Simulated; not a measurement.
**UB3LYP/def2-SVP (core potential) run of InSiH3OF (SMILES [F][In][O][SiH3])**

What is the vertical doublet–quartet gap of InSiH3OF at UB3LYP/def2-SVP (core potential)? 

Program for the calculation: unnamed code.

99 further runs of the same task are left out: 99 set aside as unsound or not needed. Runs told in other sessions of the task aren't counted.

**1. The system as given**

InSiH3OF: 7 atoms, total charge 0, spin state doublet. As SMILES, `[F][In][O][SiH3]`. The shape is that of a PBE0-D4/def2-TZVP optimisation. This is one conformer, not always the lowest.

Bond lengths: F1–In2 1.963 Å, In2–O3 1.987 Å, O3–Si4 1.637 Å, Si4–H5 1.488 Å, Si4–H6 1.490 Å, Si4–H7 1.490 Å. Angles: F1–In2–O3 115.7°, In2–O3–Si4 134.9°, O3–Si4–H5 108.3°, O3–Si4–H6 111.6°, O3–Si4–H7 111.5°, H5–Si4–H6 108.7°, H5–Si4–H7 108.7°, H6–Si4–H7 107.9°.

**2. The energy at UB3LYP/def2-SVP (core potential)**

input.yaml reads:

```yaml
basis:
  gaussian:
    orbitals: def2-SVP
crystal:
  periodic: [false, false, false]
  atoms:
    - {symbol: F, position_ang: [-0.133500, -2.447500, 1.820600]}
    - {symbol: In, position_ang: [-0.761200, -2.248400, -0.028200]}
    - {symbol: O, position_ang: [-0.475400, -0.461700, -0.849100]}
    - {symbol: Si, position_ang: [0.186800, 0.948700, -0.346200]}
    - {symbol: H, position_ang: [0.075900, 1.937000, -1.452700]}
    - {symbol: H, position_ang: [-0.518200, 1.488800, 0.850500]}
    - {symbol: H, position_ang: [1.625500, 0.783000, 0.005100]}
magnetization:
  spin_polarized: true
  initial_magnetization: 1
hamiltonian:
  xc: {name: B3LYP}
output: {orbitals: {seedname: orbitals}}
accuracy: high
```

Launch:

```sh
$ dft run input.yaml --threads 1 --pin off --max-ram 3480MiB --events-out events.jsonl --progress --plain --runs-dir runs
```

Log:

```text
Warning: RAYON_NUM_THREADS=1 ignored (pool sized by the plan → 1); use --threads N
Functional definition: B3LYP
  name "B3LYP"
  parameter a0 = 0.2
  parameter ax = 0.72
  parameter ac = 0.81
  exchange = (1 - a0 - ax)*slater_x + ax*b88_x + a0*exact_x
  correlation = (1 - ac)*vwn_rpa_c + ac*lyp_c
1966 factors; integrals over basis functions are off by at most 6.7e-9 eV
mean field evaluation 1: about -17852.3571 eV, gradient 4.9e1 eV
mean field evaluation 2: about -17772.9797 eV, gradient 1.3e2 eV
mean field evaluation 4: about -17860.3063 eV, gradient 1.7e1 eV
mean field evaluation 8: about -17861.4287 eV, gradient 4.9e-1 eV
mean field evaluation 16: about -17861.4301 eV, gradient 3.5e-4 eV
mean field -17861.43007322 eV, -656.3954482787 hartree, gradient 2.4e-8 eV, S^2 0.752435; 0 other end points of the search recorded, 0 dependent functions left out
reference -17861.43011386 eV, -656.3954497720 hartree; 28, 27 occupied and 59, 60 virtual orbitals, 1966 factors
Total energy: -17861.43011386 eV, -656.3954497720 hartree
```

Run time: 8.4 s. Hardware: 1 thread of Intel Xeon 6975P-C (Granite Rapids), shared host; peak memory 0.48 GiB.

**3. The quartet at the same level**

molecule.yaml reads:

```yaml
crystal:
  periodic: [false, false, false]
  atoms:
    - {symbol: F, position_ang: [-0.133500, -2.447500, 1.820600]}
    - {symbol: In, position_ang: [-0.761200, -2.248400, -0.028200]}
    - {symbol: O, position_ang: [-0.475400, -0.461700, -0.849100]}
    - {symbol: Si, position_ang: [0.186800, 0.948700, -0.346200]}
    - {symbol: H, position_ang: [0.075900, 1.937000, -1.452700]}
    - {symbol: H, position_ang: [-0.518200, 1.488800, 0.850500]}
    - {symbol: H, position_ang: [1.625500, 0.783000, 0.005100]}
basis:
  gaussian:
    orbitals: def2-SVP
hamiltonian:
  xc: {name: B3LYP}
total_charge: 0
output:
  orbitals: {seedname: orbitals}
magnetization:
  spin_polarized: true
  initial_magnetization: 3
accuracy: high
```

Launch:

```sh
$ dft run molecule.yaml --threads 1 --pin off --max-ram 3480MiB --events-out events.jsonl --progress --plain --runs-dir runs
```

Log, shortened:

```text
Warning: RAYON_NUM_THREADS=1 ignored (pool sized by the plan → 1); use --threads N
[... 7 set-up lines as earlier in the session ...]
1966 factors; integrals over basis functions are off by at most 6.7e-9 eV
mean field evaluation 1: about -17846.0840 eV, gradient 4.7e1 eV
mean field evaluation 2: about -17783.3409 eV, gradient 1.2e2 eV
mean field evaluation 4: about -17851.4582 eV, gradient 2.8e1 eV
mean field evaluation 8: about -17855.7394 eV, gradient 4.4e-1 eV
mean field evaluation 16: about -17855.8371 eV, gradient 1.9e-2 eV
mean field evaluation 32: about -17855.8372 eV, gradient 2.9e-3 eV
mean field evaluation 64: about -17855.7993 eV, gradient 8.3e-1 eV
mean field -17855.83718242 eV, -656.1899133330 hartree, gradient 2.7e-8 eV, S^2 3.758185; 9 other end points of the search recorded, 0 dependent functions left out
reference -17855.83722290 eV, -656.1899148205 hartree; 29, 26 occupied and 58, 61 virtual orbitals, 1966 factors
Total energy: -17855.83722290 eV, -656.1899148205 hartree
```

It took 28 s on 1 thread of Intel Xeon 6975P-C (Granite Rapids), shared host; peak memory 0.56 GiB.

**4. What came out**

At UB3LYP/def2-SVP (core potential):

| quantity | value |
| --- | --- |
| doublet: total energy | -656.39545 Eh |
| doublet: HOMO energy (highest over α and β) | -7.14 eV |
| doublet: LUMO energy (lowest over α and β) | -4.81 eV |
| doublet: ⟨S²⟩ | 0.752 |
| quartet: total energy | -656.18991 Eh |
| quartet: HOMO energy (highest over α and β) | -2.87 eV |
| quartet: ⟨S²⟩ | 3.758 |
| vertical energy of the quartet above the doublet | 5.593 eV |

What this shows: At this shape the quartet lies 5.59 eV (540 kJ/mol) above the doublet.
